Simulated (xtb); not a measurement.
# GFN2-xTB run of As2P2 (PPAsAs tetrahedron), part 2 of 2

xtb 6.7.1.

### 3 The doublet cation, same level

File .CHRG:

```
1
```

File .UHF:

```
1
```

File struc.tmol:

```
$coord
     -1.748072254324     -1.661447208771     -0.845917002427  p
     -1.261656749845      2.149128829753      0.567106810000  p
      1.819655079925      0.495505087138     -1.963066395522  as
      1.190073924244     -0.983186708120      2.241876587950  as
$end
```

Launch:

```console
xtb struc.tmol --json --gfn 2 --grad --parallel 1 > run.log 2> xtb.err
```

Log:

```text
* xtb version 6.7.1
   ID    Z sym.   atoms
    1   15 p      1, 2
    2   33 as     3, 4

           -------------------------------------------------
          |                Calculation Setup                |
           -------------------------------------------------

          program call               : xtb struc.tmol --json --gfn 2 --grad --parallel 1
          coordinate file            : struc.tmol
          omp threads                :                     1

           -------------------------------------------------
          |                 G F N 2 - x T B                 |
           -------------------------------------------------

      * Hamiltonian:
        H0-scaling (s, p, d)           1.850000    2.230000    2.230000
        zeta-weighting                 0.500000
      * Dispersion:
        s8                             2.700000
        a1                             0.520000
        a2                             5.000000
        s9                             5.000000
      * Repulsion:
        kExp                           1.500000    1.000000
        rExp                           1.000000
      * Coulomb:
        alpha                          2.000000
        third order                    shell-resolved
        anisotropic                    true
        a3                             3.000000
        a5                             4.000000
        cn-shift                       1.200000
        cn-exp                         4.000000
        max-rad                        5.000000

          ...................................................
          :                      SETUP                      :
          :.................................................:
          :  # basis functions                  40          :
          :  # atomic orbitals                  36          :
          :  # shells                           12          :
          :  # electrons                        19          :
          :  max. iterations                   250          :
          :  Hamiltonian                  GFN2-xTB          :
          :  restarted?                      false          :
          :  GBSA solvation                  false          :
          :  PC potential                    false          :
          :  electronic temp.          300.0000000     K    :
          :  accuracy                    1.0000000          :
          :  -> integral cutoff          0.2500000E+02      :
          :  -> integral neglect         0.1000000E-07      :
          :  -> SCF convergence          0.1000000E-05 Eh   :
          :  -> wf. convergence          0.1000000E-03 e    :
          :  Broyden damping             0.4000000          :
          :  net charge                          1          :
          :  unpaired electrons                  1          :
          ...................................................

 iter      E             dE          RMSdq      gap      omega  full diag
   1     -9.1042012 -0.910420E+01  0.155E+01    3.31       0.0  T
   2     -9.0902324  0.139688E-01  0.128E+01    2.97       1.0  T
   3     -9.3636067 -0.273374E+00  0.671E+00    3.83       1.0  T
   4     -9.3665564 -0.294967E-02  0.393E+00    3.80       1.0  T
   5     -9.3676554 -0.109906E-02  0.223E+00    3.85       1.0  T
   6     -9.3678633 -0.207860E-03  0.187E+00    3.86       1.0  T
   7     -9.3681064 -0.243123E-03  0.298E-01    3.88       1.0  T
   8     -9.3680362  0.702647E-04  0.259E-01    3.87       1.0  T
   9     -9.3681763 -0.140158E-03  0.114E-01    3.87       1.0  T
  10     -9.3681783 -0.194462E-05  0.232E-02    3.87       2.2  T
  11     -9.3681782  0.617319E-07  0.132E-02    3.88       3.8  T
  12     -9.3681783 -0.913584E-07  0.252E-03    3.87      19.8  T
  13     -9.3681783  0.675424E-10  0.963E-04    3.87      51.9  T
  14     -9.3681783 -0.931253E-09  0.604E-04    3.87      82.8  T

   *** convergence criteria satisfied after 14 iterations ***

         #    Occupation            Energy/Eh            Energy/eV
      -------------------------------------------------------------
         1        2.0000           -0.9029056             -24.5693
       ...           ...                  ...                  ...
         4        2.0000           -0.8182150             -22.2648
         5        2.0000           -0.6326593             -17.2155
         6        2.0000           -0.6201598             -16.8754
         7        2.0000           -0.6139459             -16.7063
         8        2.0000           -0.6053067             -16.4712
         9        1.6736           -0.5840478             -15.8928
        10        1.3264           -0.5826716             -15.8553 (HOMO)
        11                         -0.4402682             -11.9803 (LUMO)
        12                         -0.4381556             -11.9228
        13                         -0.4345112             -11.8237
        14                         -0.3474623              -9.4549
        15                         -0.3342736              -9.0960
       ...                                ...                  ...
        36                          1.3660486              37.1721
      -------------------------------------------------------------
                  HL-Gap            0.1424034 Eh            3.8750 eV
             Fermi-level           -0.5474148 Eh          -14.8959 eV

 SCC (total)                   0 d,  0 h,  0 min,  0.010 sec
 SCC setup                      ...        0 min,  0.000 sec (  0.803%)
 Dispersion                     ...        0 min,  0.000 sec (  0.250%)
 classical contributions        ...        0 min,  0.000 sec (  0.103%)
 integral evaluation            ...        0 min,  0.002 sec ( 15.818%)
 iterations                     ...        0 min,  0.006 sec ( 56.020%)
 molecular gradient             ...        0 min,  0.003 sec ( 25.812%)
 printout                       ...        0 min,  0.000 sec (  1.090%)

         :::::::::::::::::::::::::::::::::::::::::::::::::::::
         ::                     SUMMARY                     ::
         :::::::::::::::::::::::::::::::::::::::::::::::::::::
         :: total energy              -9.342795473907 Eh    ::
         :: gradient norm              0.048908995696 Eh/a0 ::
         :: HOMO-LUMO gap              3.874993286951 eV    ::
         ::.................................................::
         :: SCC energy                -9.368178175914 Eh    ::
         :: -> isotropic ES            0.081199650693 Eh    ::
         :: -> anisotropic ES          0.009167304841 Eh    ::
         :: -> anisotropic XC         -0.000136751705 Eh    ::
         :: -> dispersion             -0.005337317461 Eh    ::
         :: repulsion energy           0.025382702006 Eh    ::
         :: add. restraining           0.000000000000 Eh    ::
         :: total charge               1.000000000093 e     ::
         :::::::::::::::::::::::::::::::::::::::::::::::::::::

           -------------------------------------------------
          |                Property Printout                |
           -------------------------------------------------

    * Orbital Energies and Occupations

         #    Occupation            Energy/Eh            Energy/eV
      -------------------------------------------------------------
         1        2.0000           -0.9029056             -24.5693
         2        2.0000           -0.8385700             -22.8187
         3        2.0000           -0.8284514             -22.5433
         4        2.0000           -0.8182150             -22.2648
         5        2.0000           -0.6326593             -17.2155
         6        2.0000           -0.6201598             -16.8754
         7        2.0000           -0.6139459             -16.7063
         8        2.0000           -0.6053067             -16.4712
         9        1.6736           -0.5840478             -15.8928
        10        1.3264           -0.5826716             -15.8553 (HOMO)
        11                         -0.4402682             -11.9803 (LUMO)
        12                         -0.4381556             -11.9228
        13                         -0.4345112             -11.8237
        14                         -0.3474623              -9.4549
        15                         -0.3342736              -9.0960
        16                         -0.3180117              -8.6535
        17                         -0.2056037              -5.5948
        18                         -0.1998621              -5.4385
        19                         -0.1870239              -5.0892
        20                         -0.1408882              -3.8338
        21                         -0.1240317              -3.3751
       ...                                ...                  ...
        36                          1.3660486              37.1721
      -------------------------------------------------------------
                  HL-Gap            0.1424034 Eh            3.8750 eV
             Fermi-level           -0.5474148 Eh          -14.8959 eV

     #   Z          covCN         q      C6AA      α(0)
     1  15 p        2.926     0.214   151.117    22.087
     2  15 p        2.926     0.214   151.116    22.087
     3  33 as       2.920     0.286   206.145    26.312
     4  33 as       2.920     0.286   206.146    26.312

 Mol. C6AA /au·bohr⁶  :       2840.780595
 Mol. C8AA /au·bohr⁸  :     189216.525888
 Mol. α(0) /au        :         96.797557

Wiberg/Mayer (AO) data.
largest (>0.10) Wiberg bond orders for each atom

 ---------------------------------------------------------------------------
     #   Z sym  total        # sym  WBO       # sym  WBO       # sym  WBO
 ---------------------------------------------------------------------------
     1  15 p    3.122 --     2 p    1.201     3 as   0.961     4 as   0.961
     2  15 p    3.122 --     1 p    1.201     4 as   0.961     3 as   0.960
     3  33 as   2.801 --     1 p    0.961     2 p    0.960     4 as   0.879
     4  33 as   2.801 --     2 p    0.961     1 p    0.961     3 as   0.879
 ---------------------------------------------------------------------------

Topologies differ in total number of bonds
Writing topology from bond orders to xtbtopo.mol

molecular dipole:
                 x           y           z       tot (Debye)
 q only:        0.214      -0.035       0.020
   full:       -0.024       0.004      -0.002       0.063
molecular quadrupole (traceless):
                xx          xy          yy          xz          yz          zz
 q only:        0.003      -0.053      -0.624      -0.142      -0.517       0.621
  q+dip:        0.399       0.048       1.552       0.453       1.439      -1.951
   full:       -0.214       0.081       0.436       0.043       0.279      -0.222

           -------------------------------------------------
          | TOTAL ENERGY               -9.342795473907 Eh   |
          | GRADIENT NORM               0.048908995696 Eh/α |
          | HOMO-LUMO GAP               3.874993286951 eV   |
           -------------------------------------------------

------------------------------------------------------------------------
------------------------------------------------------------------------
 total:
 * wall-time:     0 d,  0 h,  0 min,  0.021 sec
 *  cpu-time:     0 d,  0 h,  0 min,  0.021 sec
 * ratio c/w:     1.000 speedup
 SCF:
 * wall-time:     0 d,  0 h,  0 min,  0.010 sec
 *  cpu-time:     0 d,  0 h,  0 min,  0.010 sec
 * ratio c/w:     1.000 speedup
```

Standard error:

```text
normal termination of xtb
```

Wall time 0.047 s (1 thread of Intel Xeon Platinum 8259CL at 2.50GHz (Skylake/Cascade Lake), shared host).

### 4 What came out

The summary covers parts 1 to 2.

Level: GFN2-xTB.

| quantity | value |
| --- | --- |
| singlet As2P2: total energy | -9.82234 Eh |
| singlet As2P2: dipole moment | 1.05 D |
| singlet As2P2: HOMO energy | -10.33 eV |
| singlet As2P2: LUMO energy | -6.80 eV |
| singlet As2P2: HOMO–LUMO gap | 3.53 eV |
| singlet As2P2: dispersion energy | -14.90 kJ/mol |
| singlet As2P2: largest force on an atom | 0.005 eV/Å |
| singlet As2P2: mean polarisability (D4 model) | 99.6 bohr³ |
| doublet cation: total energy | -9.34280 Eh |
| doublet cation: HOMO energy (partly filled) | -15.86 eV |
| doublet cation: LUMO energy | -11.98 eV |
| doublet cation: dispersion energy | -14.01 kJ/mol |
| doublet cation: largest force on an atom | 1.313 eV/Å |
| doublet cation: mean polarisability (D4 model) | 96.8 bohr³ |
| vertical ionisation energy (to the doublet cation) | 13.049 eV |

What this shows: The vertical ionisation energy comes to 13.05 eV (301 kcal/mol). No empirical shift is applied, and without it xTB methods put this difference several eV too high.
